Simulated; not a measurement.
**Cr3GeN: a trial structure relaxed**

Where does Cr3GeN go from the start given, cubic perovskite type (Pm-3m, No. 221)?

Computed with an electronic-structure code (DFT PBE, scalar-relativistic, plane waves, PAW, unless a step's input says otherwise).

1 further run of the same task is left out (set aside as unsound or not needed).

## (1) The structure to begin with

Symmetry: Pm-3m, No. 221, cubic system. The conventional cell has a = 3.837 Å, b = 3.837 Å, c = 3.837 Å, α = 90.00°, β = 90.00°, γ = 90.00°. Cr (site symmetry 4/mmm) has 2 N at 1.92 Å as nearest neighbours. Ge (site symmetry m-3m) has 12 Cr at 2.71 Å as nearest neighbours. N (site symmetry m-3m) is surrounded by 6 Cr at 1.92 Å.

As a file:

```cif
data_structure
_symmetry_space_group_name_H-M 'P 1'
_symmetry_Int_Tables_number 1
_cell_length_a 3.8368
_cell_length_b 3.8368
_cell_length_c 3.8368
_cell_angle_alpha 90.000
_cell_angle_beta 90.000
_cell_angle_gamma 90.000
_cell_volume 56.48
loop_
_atom_site_label
_atom_site_type_symbol
_atom_site_fract_x
_atom_site_fract_y
_atom_site_fract_z
_atom_site_occupancy
Cr1 Cr 0.00000 0.50000 0.50000 1
Cr2 Cr 0.50000 0.00000 0.50000 1
Cr3 Cr 0.50000 0.50000 0.00000 1
Ge1 Ge 0.00000 0.00000 0.00000 1
N1 N 0.50000 0.50000 0.50000 1
```

## (2) Probe: one point at the start

Input file input.yaml:

```yaml
crystal:
  lattice:
    - [3.8368118318, 0.0, 0.0]
    - [0.0, 3.8368118318, 0.0]
    - [0.0, 0.0, 3.8368118318]
  atoms:
    - { symbol: Cr, position: [0.0, 0.5, 0.5], spin: 3.0 }
    - { symbol: Cr, position: [0.5, 0.0, 0.5], spin: 3.0 }
    - { symbol: Cr, position: [0.5, 0.5, 0.0], spin: 3.0 }
    - { symbol: Ge, position: [0.0, 0.0, 0.0] }
    - { symbol: "N", position: [0.5, 0.5, 0.5] }
basis:
  ecutwfc: 420
kpoints:
  mp_grid: { grid: [6, 6, 6] }
hamiltonian:
  xc: pbe
scf:
  occupations: { method: gaussian, width: 0.1 }
  lower_state_search: "off"
output:
  forces: true
  stress: true
  eigenvalues: true
  populations: true
magnetization:
  spin_polarized: true
```

Started as:

```bash
$ dft run input.yaml --threads 1 --pin off --max-ram 2560MiB --backend cpu --events-out ev --progress --plain --runs-dir out
```

The program printed, cut to the lines that bear on the results:

```text
Warning: RAYON_NUM_THREADS=1 ignored (pool sized by the plan → 1); use --threads N
[...]
Pseudopotentials: kind: paw
Pseudopotential: Cr, paw, valence charge 14, recommended cutoff 420 eV (normal), Cr.paw
Pseudopotential: Ge, paw, valence charge 14, recommended cutoff 420 eV (normal), Ge.paw
Pseudopotential: N, paw, valence charge 5, recommended cutoff 420 eV (normal), N.paw
Functional definition: PBE
[...]
Crystal: 5 atoms, lattice volume = 56.482 Å³
Basis set: ecut = 420 eV, 1141 PW (Γ), exchange–correlation on 54×54×54 points (8 copies of the dense FFT grid, shifted against one another)
Bands: 42, of which v1, the nominal top of the filled ones, is band 31 counted from 1 (30 counted from 0)
Symmetry: 48 space group operations
Space group: Pm-3m (ITA 221), of the structure as read, at distance tolerance 3.8e-5 Å
[...]
WARN: the starting moments were not kept: the SCF closed with an absolute magnetisation of 6.4e-5 μB, where they sum to 9 μB in size (3 sites). That is at most 0.1 of that sum. Measured as dr2_m measures the in/out step, that magnetisation stands 1.3e-9 eV from none, at or under the [...]
E sigma→0 (E₀):  -14813.274398 eV
Entropy (-TS):   -0.021274 eV (-4.255 meV/atom)
Fermi energy:    17.444925 eV
[...]
--- Forces (eV/Å), atoms counted from 1 ---
  atom   1  Cr     0.00000000    -0.00000000     0.00000000
  atom   2  Cr    -0.00000000    -0.00000000     0.00000000
  atom   3  Cr     0.00000000     0.00000000     0.00000000
  atom   4  Ge    -0.00000000     0.00000000     0.00000000
  atom   5  N      0.00000000     0.00000000     0.00000000
[...]
--- Stress (GPa, compression-positive) ---
       -3.732653       0.000000       0.000000
        0.000000      -3.732653       0.000000
        0.000000       0.000000      -3.732653
  P = ⅓ Tr σ = -3.7327 GPa (-37.327 kbar)
--- Band table (eV; the first three rows and the last of 40) ---
[...]
--- Löwdin populations: 5 sites ---
  site symbol       q [e]    m [muB]
     0     Cr     13.6322    -0.0000
     1     Cr     13.6322    -0.0000
     2     Cr     13.6322    -0.0000
     3     Ge     14.2614     0.0000
     4      N      5.6047     0.0000
  spilling = 0.003890 (of n_electrons = 61.000000)
```

Wall time 14 s (1 thread of Arm Neoverse V1, shared host); peak memory 0.38 GiB.

Per atom:

```tsv
atom	Löwdin electrons
Cr1	13.63
Cr2	13.63
Cr3	13.63
Ge4	14.26
N5	5.60
```

The Löwdin counts miss 0.24 of the 61 electrons, which the atomic orbitals do not span, so they are no charges.

The probe gives pressure -3.7 GPa, largest force 0.00 eV/Å, gap on this mesh none (metal). The gap decides the next run's mesh: 10×10×10 points.

## (3) Relaxing cell and atoms

Input file input.yaml:

```yaml
crystal:
  lattice:
    - [3.8368118318, 0.0, 0.0]
    - [0.0, 3.8368118318, 0.0]
    - [0.0, 0.0, 3.8368118318]
  atoms:
    - { symbol: Cr, position: [0.0, 0.5, 0.5] }
    - { symbol: Cr, position: [0.5, 0.0, 0.5] }
    - { symbol: Cr, position: [0.5, 0.5, 0.0] }
    - { symbol: Ge, position: [0.0, 0.0, 0.0] }
    - { symbol: "N", position: [0.5, 0.5, 0.5] }
basis:
  ecutwfc: 420
kpoints:
  mp_grid: { grid: [10, 10, 10] }
hamiltonian:
  xc: pbe
scf:
  occupations: { method: gaussian, width: 0.1 }
output:
  forces: true
  stress: true
  eigenvalues: true
relax:
  adjacent_minimum: "off"
  f_tol: 0.01
  max_steps: 80
  cell: { stress_tol: 0.05 }
```

Started as:

```bash
$ dft run input.yaml --threads 1 --pin off --max-ram 2560MiB --backend cpu --events-out ev --progress --plain --runs-dir out
```

The program printed:

```text
Warning: RAYON_NUM_THREADS=1 ignored (pool sized by the plan → 1); use --threads N
Engine: dft, aarch64-unknown-linux-gnu
[... 5 set-up lines as earlier in the session ...]
  parameter kappa = 0.804
  parameter beta = 0.06672455060314922
  exchange = pbe_x(kappa = kappa, mu = beta*pi^2/3)
  correlation = pbe_c(beta = beta)
Crystal: 5 atoms, lattice volume = 56.482 Å³
Basis set: ecut = 420 eV, 1141 PW (Γ), exchange–correlation on 54×54×54 points (8 copies of the dense FFT grid, shifted against one another)
Bands: 37, of which v1, the nominal top of the filled ones, is band 31 counted from 1 (30 counted from 0)
[... 2 set-up lines as earlier in the session ...]
k-points: 56 of 1000
Non-local potential: Cr, projectors of the file, l = 0: 3, l = 1: 2, l = 2: 3, l = 3: 1
Non-local potential: Ge, projectors of the file, l = 0: 2, l = 1: 2, l = 2: 3, l = 3: 1
Non-local potential: N, projectors of the file, l = 0: 2, l = 1: 2, l = 2: 1
PAW form: soft (Blöchl's): semilocal exchange-correlation on the pseudo side does not see the compensation charge
PAW one-centre angular grid: Cr, 590 points (default); XC on 64 Gauss nodes
PAW one-centre angular grid: Ge, 590 points (default); XC on 64 Gauss nodes
PAW one-centre angular grid: N, 110 points (default); XC on 64 Gauss nodes
Initial density: superposition of atomic densities (neutral atoms: chi_scale 0, normalization atom), corrected by the library's trained network
Initial wavefunctions: pseudopotential atomic-orbital guess
Functional: x = pbe(κ = 0.804, μ = 0.2195149727645171), c = pbe(β = 0.06672455060314922)
SCF iter   1: F=—  HF=-14813.294115 eV  |F-HF|=—  |Δ(HF+E_count)|=         —  Δρ=1.24e-2  dr2=3.74e-2  ethr=1.77e-3  ⟨swp⟩=4.9  Hψ=6502  notcnv=0
preconditioner: auto → Kerker (q_TF=auto, 2.764 Å⁻¹)  [metal: Δε(μ)=0.006 eV  Ē_g=11.268 eV  σ=0.100 eV  W_gap=0.03  n_scr=18 (ndim 8)  ℏωp=30.1 eV  f_vac=0.000  D(μ)=4.42/eV (n_scr^D=56)]
SCF iter   2: F=—  HF=-14813.279970 eV  |F-HF|=—  |Δ(HF+E_count)|=   1.41e-2  Δρ=5.38e-3  dr2=8.56e-3  ethr=6.13e-5  ⟨swp⟩=1.1  Hψ=2525  notcnv=0
SCF iter   3: F=—  HF=-14813.278535 eV  |F-HF|=—  |Δ(HF+E_count)|=   1.43e-3  Δρ=1.62e-3  dr2=1.03e-3  ethr=1.40e-5  ⟨swp⟩=1.9  Hψ=2322  notcnv=0
SCF iter   4: F=—  HF=-14813.278384 eV  |F-HF|=—  |Δ(HF+E_count)|=   1.52e-4  Δρ=3.61e-4  dr2=7.30e-5  ethr=1.69e-6  ⟨swp⟩=2.0  Hψ=2634  notcnv=0
SCF iter   5: F=—  HF=-14813.278772 eV  |F-HF|=—  |Δ(HF+E_count)|=   3.88e-4  Δρ=1.63e-4  dr2=1.50e-5  ethr=1.20e-7  ⟨swp⟩=2.1  Hψ=3586  notcnv=0
SCF iter   6: F=—  HF=-14813.278767 eV  |F-HF|=—  |Δ(HF+E_count)|=   4.69e-6  Δρ=3.67e-5  dr2=5.58e-7  ethr=2.45e-8  ⟨swp⟩=2.0  Hψ=3095  notcnv=0
SCF iter   7: F=—  HF=-14813.278767 eV  |F-HF|=—  |Δ(HF+E_count)|=  1.49e-10  Δρ=1.31e-5  dr2=5.44e-8  ethr=1.64e-10  ⟨swp⟩=5.5  Hψ=7405  notcnv=0
SCF iter   8: F=-14813.278767 eV  HF=-14813.278767 eV  |F-HF|=9.28e-9  |Δ(HF+E_count)|=   4.02e-8  Δρ=4.90e-6  dr2=1.25e-8  ethr=8.92e-11  ⟨swp⟩=4.1  Hψ=6234  notcnv=0
SCF 1 converged in 8 iterations: F = -14813.278767 eV  dr2 = 1.25e-8
relax step   1: F+E_penalty+E_count = -14813.27876736 eV  Δ(F+E_penalty+E_count) = +0.000e0 eV  max|allowed force component| = 4.589e-29 eV/Å  Δτ_max = 0.0000 Å  P = -3.702 GPa  Ω = 56.482 Å³  (8 SCF iters, dr2 threshold 1.00e-7 eV, accepted)
Crystal: 5 atoms, lattice volume = 55.838 Å³
Basis set: ecut = 420 eV, 1045 PW (Γ), exchange–correlation on 54×54×54 points (8 copies of the dense FFT grid, shifted against one another)
Initial density: handed on by an earlier stage of this run
Initial wavefunctions: those handed on with the density
iter 1 solved again at ethr=6.74e-6 eV; its pass at ethr=3.10e-3 eV (dr2=4.11e-3 eV) is discarded
SCF iter   1: F=—  HF=-14813.289632 eV  |F-HF|=—  |Δ(HF+E_count)|=         —  Δρ=2.66e-3  dr2=4.19e-3  ethr=6.74e-6  ⟨swp⟩=2.4  Hψ=9273  notcnv=0
preconditioner: auto → Kerker (q_TF=auto, 2.769 Å⁻¹)  [metal: Δε(μ)=0.010 eV  Ē_g=11.301 eV  σ=0.100 eV  W_gap=0.05  n_scr=18 (ndim 8)  ℏωp=30.2 eV  f_vac=0.000  D(μ)=4.39/eV (n_scr^D=56)]
SCF iter   2: F=—  HF=-14813.288908 eV  |F-HF|=—  |Δ(HF+E_count)|=   7.24e-4  Δρ=7.38e-4  dr2=3.42e-4  ethr=6.74e-6  ⟨swp⟩=2.0  Hψ=2784  notcnv=0
SCF iter   3: F=—  HF=-14813.289254 eV  |F-HF|=—  |Δ(HF+E_count)|=   3.46e-4  Δρ=2.53e-4  dr2=3.15e-5  ethr=5.61e-7  ⟨swp⟩=2.0  Hψ=2611  notcnv=0
SCF iter   4: F=—  HF=-14813.289256 eV  |F-HF|=—  |Δ(HF+E_count)|=   2.07e-6  Δρ=1.12e-4  dr2=4.41e-6  ethr=5.17e-8  ⟨swp⟩=2.0  Hψ=2826  notcnv=0
iter 5 did not close the SCF: its close was put off for the readings that it lacked (scf_convergence_deferred on its scf_iter line)
SCF iter   5: F=-14813.289256 eV  HF=-14813.289256 eV  |F-HF|=1.12e-7  |Δ(HF+E_count)|=   2.82e-7  Δρ=1.19e-5  dr2=9.70e-8  ethr=7.23e-9  ⟨swp⟩=2.2  Hψ=2866  notcnv=0
SCF iter   6: F=-14813.289256 eV  HF=-14813.289256 eV  |F-HF|=5.53e-8  |Δ(HF+E_count)|=   8.20e-9  Δρ=8.07e-6  dr2=3.80e-8  ethr=1.59e-10  ⟨swp⟩=2.0  Hψ=6244  notcnv=0
SCF 2 converged in 6 iterations: F = -14813.289256 eV  dr2 = 3.80e-8
relax step   2: F+E_penalty+E_count = -14813.28925562 eV  Δ(F+E_penalty+E_count) = -1.049e-2 eV  max|allowed force component| = 2.864e-29 eV/Å  Δτ_max = 0.0000 Å  P = -1.028 GPa  Ω = 55.838 Å³  energy of the carried Pulay correction = +9.230e-4 eV  (6 SCF iters, dr2 threshold 5.00e-7 eV, accepted)
Crystal: 5 atoms, lattice volume = 55.594 Å³
iter 1 solved again at ethr=9.84e-7 eV; its pass at ethr=3.10e-3 eV (dr2=6.00e-4 eV) is discarded
SCF iter   1: F=—  HF=-14813.290080 eV  |F-HF|=—  |Δ(HF+E_count)|=         —  Δρ=1.01e-3  dr2=6.06e-4  ethr=9.84e-7  ⟨swp⟩=2.6  Hψ=9153  notcnv=0
preconditioner: auto → Kerker (q_TF=auto, 2.771 Å⁻¹)  [metal: Δε(μ)=0.009 eV  Ē_g=11.313 eV  σ=0.100 eV  W_gap=0.05  n_scr=18 (ndim 8)  ℏωp=30.3 eV  f_vac=0.000  D(μ)=4.37/eV (n_scr^D=56)]
SCF iter   2: F=—  HF=-14813.289982 eV  |F-HF|=—  |Δ(HF+E_count)|=   9.79e-5  Δρ=2.84e-4  dr2=5.14e-5  ethr=9.84e-7  ⟨swp⟩=2.0  Hψ=2779  notcnv=0
SCF iter   3: F=—  HF=-14813.290371 eV  |F-HF|=—  |Δ(HF+E_count)|=   3.89e-4  Δρ=9.94e-5  dr2=5.04e-6  ethr=8.42e-8  ⟨swp⟩=2.0  Hψ=2685  notcnv=0
SCF iter   4: F=—  HF=-14813.290371 eV  |F-HF|=—  |Δ(HF+E_count)|=   2.21e-7  Δρ=4.18e-5  dr2=6.26e-7  ethr=8.26e-9  ⟨swp⟩=2.0  Hψ=2832  notcnv=0
iter 5 did not close the SCF: its close was put off for the readings that it lacked (scf_convergence_deferred on its scf_iter line)
SCF iter   5: F=-14813.290371 eV  HF=-14813.290371 eV  |F-HF|=1.61e-8  |Δ(HF+E_count)|=   5.65e-8  Δρ=4.84e-6  dr2=1.31e-8  ethr=1.03e-9  ⟨swp⟩=2.3  Hψ=3102  notcnv=0
SCF iter   6: F=-14813.290371 eV  HF=-14813.290371 eV  |F-HF|=9.28e-9  |Δ(HF+E_count)|=  5.82e-10  Δρ=3.22e-6  dr2=5.76e-9  ethr=2.15e-11  ⟨swp⟩=1.2  Hψ=5685  notcnv=0
SCF 3 converged in 6 iterations: F = -14813.290371 eV  dr2 = 5.76e-9
relax step   3: F+E_penalty+E_count = -14813.29037108 eV  Δ(F+E_penalty+E_count) = -1.115e-3 eV  max|allowed force component| = 4.076e-30 eV/Å  Δτ_max = 0.0000 Å  P = +0.028 GPa  Ω = 55.594 Å³  energy of the carried Pulay correction = +1.275e-3 eV  (6 SCF iters, dr2 threshold 5.00e-7 eV, accepted)
Initial wavefunctions: pseudopotential atomic-orbital guess (no wavefunctions were taken with the density)
iter 1 solved again at ethr=4.60e-8 eV; its pass at ethr=3.10e-3 eV (dr2=2.81e-5 eV) is discarded
SCF iter   1: F=—  HF=-14813.288816 eV  |F-HF|=—  |Δ(HF+E_count)|=         —  Δρ=5.96e-5  dr2=4.98e-7  ethr=4.60e-8  ⟨swp⟩=3.0  Hψ=11758  notcnv=0
preconditioner: auto → Kerker (q_TF=auto, 2.771 Å⁻¹)  [metal: Δε(μ)=0.009 eV  Ē_g=11.308 eV  σ=0.100 eV  W_gap=0.05  n_scr=18 (ndim 8)  ℏωp=30.3 eV  f_vac=0.000  D(μ)=4.38/eV (n_scr^D=56)]
SCF iter   2: F=—  HF=-14813.289221 eV  |F-HF|=—  |Δ(HF+E_count)|=   4.06e-4  Δρ=2.88e-5  dr2=1.02e-7  ethr=8.16e-10  ⟨swp⟩=2.6  Hψ=3889  notcnv=0
SCF iter   3: F=—  HF=-14813.289221 eV  |F-HF|=—  |Δ(HF+E_count)|=   7.45e-8  Δρ=1.45e-5  dr2=2.83e-8  ethr=1.67e-10  ⟨swp⟩=1.8  Hψ=2158  notcnv=0
SCF iter   4: F=—  HF=-14813.289221 eV  |F-HF|=—  |Δ(HF+E_count)|=   2.29e-8  Δρ=1.44e-6  dr2=7.12e-10  ethr=4.63e-11  ⟨swp⟩=2.0  Hψ=2418  notcnv=0
SCF iter   5: F=—  HF=-14813.289221 eV  |F-HF|=—  |Δ(HF+E_count)|=  2.24e-10  Δρ=4.90e-7  dr2=1.47e-10  ethr=1.17e-12  ⟨swp⟩=2.0  Hψ=3625  notcnv=0
SCF iter   6: F=-14813.289221 eV  HF=-14813.289221 eV  |F-HF|=3.64e-12  |Δ(HF+E_count)|=  1.64e-11  Δρ=1.44e-7  dr2=1.27e-11  ethr=1.00e-12  ⟨swp⟩=4.0  Hψ=6363  notcnv=0
SCF 4 converged in 6 iterations: F = -14813.289221 eV  dr2 = 1.27e-11
relax step   4: F+E_penalty+E_count = -14813.28922134 eV  Δ(F+E_penalty+E_count) = +1.150e-3 eV  max|allowed force component| = 7.941e-30 eV/Å  Δτ_max = 0.0000 Å  P = -0.003 GPa  Ω = 55.594 Å³  stress off target by 2.70e-3 GPa  SCF on the basis re-selected at this cell (its energy is not comparable with the rows above)  (6 SCF iters)
basis re-selected at this cell: Δ(F+E_penalty+E_count) = +1.150e-3 eV, ΔP = -0.031 GPa vs the last step (what re-selecting the basis moved, of the pressure what is left beyond the Pulay correction that the steps carried, after the strain that the cell walked since its last selection, with what the two solves' SCF thresholds leave and, on support functions, any second-order correction that the steps lacked; it is no measure of the basis error at this ecutwfc). This SCF's stress stands 2.70e-3 GPa from its target on what of the cell is left free (relax.cell.stress_tol is 5.00e-2 GPa) and its largest allowed force component is 7.94e-30 eV/Å (relax.f_tol is 1.00e-2 eV/Å): within both
SCF converged after 6 iterations
Free energy (F): -14813.289221 eV
Harris-Foulkes:  -14813.289221 eV  (|F-HF|=3.64e-12)
Internal energy: -14813.267303 eV  (E = F + TS)
E sigma→0 (E₀):  -14813.278262 eV
Entropy (-TS):   -0.021918 eV (-4.384 meV/atom)
Fermi energy:    17.764056 eV
--- Per-component energies (eV) ---
  E_band       = -502.826958
  E_kinetic    = 1281.265862
  E_local      = -5853.886551  (includes V_loc(G=0)·N_el)
  E_nonlocal   = 704.794032
  E_hartree    = 2550.765097
  E_xc         = -557.006730
  E_vxc        = -679.012479  (∫ρ·V_xc dr)
  E_paw        = -5736.676555  (= ΣΔE_a)
  E_vpaw       = -1057.519815  (= ΣTr[D̂ρ^β])
  E_aug_tail   = 0.001791  (compensation charges beyond the density's cutoff)
  E_ewald      = -7202.524249
  E_smearing   = -0.021918  (= −TS)
  E_closure    = 0.000000  (closes the sum)
  Σ components = -14813.289221   (vs F -14813.289221, Δ=0.00e0)
--- Forces (eV/Å), atoms counted from 1 ---
  atom   1  Cr     0.00000000     0.00000000     0.00000000
  atom   2  Cr     0.00000000    -0.00000000     0.00000000
  atom   3  Cr    -0.00000000     0.00000000    -0.00000000
  atom   4  Ge     0.00000000     0.00000000     0.00000000
  atom   5  N      0.00000000     0.00000000     0.00000000
  max |Σ_I F_I| component: 2.34e-29 eV/Å
--- Stress (GPa, compression-positive) ---
       -0.002697       0.000000       0.000000
        0.000000      -0.002697      -0.000000
        0.000000      -0.000000      -0.002697
  P = ⅓ Tr σ = -0.0027 GPa (-0.027 kbar)
--- Band table (eV; the first three rows and the last of 56) ---
  k-point 0: bands = ["-54.1365", "-54.0329", "-54.0329", "-25.7171", "-25.7171", "-25.7171", "-25.3910", "-25.3910", "-25.3910", "-25.3155", "-25.3155", "-25.3155", "-6.9891", "-6.9891", "-6.9891", "-6.9884", "-6.9884", "0.0775", "6.8182", "12.8170", "12.8170", "12.8170", "14.6983", "14.6983", "14.6986", "14.6986", "14.6986", "17.6701", "17.6701", "17.6701", "18.0846", "18.0846", "18.0846", "18.1636", "18.1636", "19.2896", "19.5057"]
  k-point 1: bands = ["-54.1342", "-54.0352", "-54.0329", "-25.7122", "-25.7122", "-25.7094", "-25.3926", "-25.3926", "-25.3916", "-25.3255", "-25.3188", "-25.3188", "-6.9890", "-6.9888", "-6.9888", "-6.9881", "-6.9873", "0.1381", "6.8827", "12.5096", "12.7512", "12.7512", "14.5894", "14.6898", "14.6898", "14.7302", "14.7865", "17.3311", "17.4230", "17.4230", "17.6233", "18.1656", "18.5454", "18.5454", "18.8364", "19.2190", "19.4963"]
  k-point 2: bands = ["-54.1277", "-54.0416", "-54.0329", "-25.6988", "-25.6988", "-25.6873", "-25.3979", "-25.3979", "-25.3932", "-25.3538", "-25.3272", "-25.3272", "-6.9889", "-6.9881", "-6.9881", "-6.9872", "-6.9842", "0.3034", "7.0564", "11.8542", "12.5965", "12.5965", "14.0657", "14.6341", "14.6341", "14.8176", "15.0387", "16.8569", "17.3010", "17.3010", "17.4957", "18.1674", "19.0141", "19.0957", "19.0957", "19.3758", "19.5063"]
  k-point 55: bands = ["-54.0668", "-54.0668", "-54.0668", "-25.9977", "-25.5839", "-25.5839", "-25.5839", "-25.3827", "-25.3827", "-25.2709", "-25.2709", "-25.2709", "-6.9935", "-6.9935", "-6.9935", "-6.9711", "-6.9711", "2.2600", "8.6085", "9.5522", "9.5522", "9.5522", "14.2964", "14.2964", "14.2964", "16.2853", "16.2853", "16.2853", "16.6538", "16.6538", "16.6538", "18.1440", "18.1440", "19.1656", "19.2578", "19.2578", "19.2578"]
--- Relaxed structure (3 steps of the walk, 3 accepted, 1 SCFs on fresh bases) ---
  F+E_penalty+E_count = -14813.28922134 eV   max|allowed force component| = 7.941e-30 eV/Å   (the final SCF, on the basis selected at the relaxed cell)
  cell:  # Å, volume = 55.5940 Å³
    - [3.8165948482640757, 1.2839532962581572e-34, 1.6049416203226964e-34]
    - [1.6049416203226964e-34, 3.8165948482640757, 0.0]
    - [-6.419766481290786e-35, 0.0, 3.816594848264076]
  atoms:
    - { symbol: Cr, position: [-2.516341003713679e-37, 0.5, 0.5] }
    - { symbol: Cr, position: [0.5, 1.5931379727818351e-37, 0.5] }
    - { symbol: Cr, position: [0.5, 0.5, 8.823533388566873e-38] }
    - { symbol: Ge, position: [1.7091510972209937e-36, -9.191180613167267e-37, -7.516343257188051e-38] }
    - { symbol: N, position: [0.5, 0.5, 0.5] }
```

It took 29 s on 1 thread of Arm Neoverse V1, shared host; peak memory 0.4 GiB.

Step by step:

| step | E - E(step 1) (eV/cell) | largest force component (eV/Å) | pressure (GPa) | volume (Å³) |
| --- | --- | --- | --- | --- |
| 1 | 0.0000 | 0.0000 | -3.70 | 56.48 |
| 2 | -0.0105 | 0.0000 | -1.03 | 55.84 |
| 3 | -0.0116 | 0.0000 | 0.03 | 55.59 |
| 4 | -0.0105 | 0.0000 | 0.00 | 55.59 |

Step 1 is the start. Step 4 repeats the geometry before it on a plane-wave basis chosen anew for that cell, so its energy need not be comparable with the rows above.

|  | before | after | change |
| --- | --- | --- | --- |
| a (Å) | 3.837 | 3.817 | -0.5 % |
| b (Å) | 3.837 | 3.817 | -0.5 % |
| c (Å) | 3.837 | 3.817 | -0.5 % |
| volume (Å³/atom) | 11.30 | 11.12 | -1.6 % |
| shortest distance (Å) | 1.918 | 1.908 | -0.5 % |
| space group (0.01 Å) | Pm-3m | Pm-3m | same |

The run keeps the 48 symmetry operations of the start, so it could not have lowered the symmetry.

## (4) Changing settings: chi_scale 0.0

Input file input.yaml:

```yaml
crystal:
  lattice:
    - [3.8165948483, 0.0, 0.0]
    - [0.0, 3.8165948483, 0.0]
    - [0.0, 0.0, 3.8165948483]
  atoms:
    - { symbol: Cr, position: [0.0, 0.5, 0.5] }
    - { symbol: Cr, position: [0.5, 0.0, 0.5] }
    - { symbol: Cr, position: [0.5, 0.5, 0.0] }
    - { symbol: Ge, position: [0.0, 0.0, 0.0] }
    - { symbol: "N", position: [0.5, 0.5, 0.5] }
basis:
  ecutwfc: 420
kpoints:
  mp_grid: { grid: [10, 10, 10] }
hamiltonian:
  xc: pbe
scf:
  occupations: { method: gaussian, width: 0.1 }
  initial_density: { chi_scale: 0.0 }
output:
  forces: true
  eigenvalues: true
  stress: true
```

Started as:

```bash
$ dft run input.yaml --threads 1 --pin off --max-ram 2560MiB --backend cpu --events-out ev --progress --plain --runs-dir out
```

The program printed, cut to the lines that bear on the results:

```text
Warning: RAYON_NUM_THREADS=1 ignored (pool sized by the plan → 1); use --threads N
[...]
[... 5 set-up lines as earlier in the session ...]
[...]
Crystal: 5 atoms, lattice volume = 55.594 Å³
[...]
  atom   2  Cr    -0.00000000    -0.00000000    -0.00000000
  atom   3  Cr     0.00000000     0.00000000    -0.00000000
  atom   4  Ge     0.00000000    -0.00000000     0.00000000
  atom   5  N      0.00000000    -0.00000000    -0.00000000
[...]
--- Stress (GPa, compression-positive) ---
       -0.002981       0.000000      -0.000000
        0.000000      -0.002981       0.000000
        0.000000       0.000000      -0.002981
  P = ⅓ Tr σ = -0.0030 GPa (-0.030 kbar)
--- Band table (eV; the first three rows and the last of 56) ---
[...]
```

It took 8.4 s on 1 thread of Arm Neoverse V1, shared host; peak memory 0.37 GiB.

```tsv
run	ending	energy change	pressure (GPa)	gap (eV)	force (eV/Å)	cycles	time
step 3	converged	0	0.0	0.00	0.00	-	29 s
variant	converged	0.0 meV/atom	0.0	0.00	0.00	10	8.4 s
```

Same state: the changed start leaves the energy within 0.5 meV/atom.

(Part 1 of 4 ends here.)
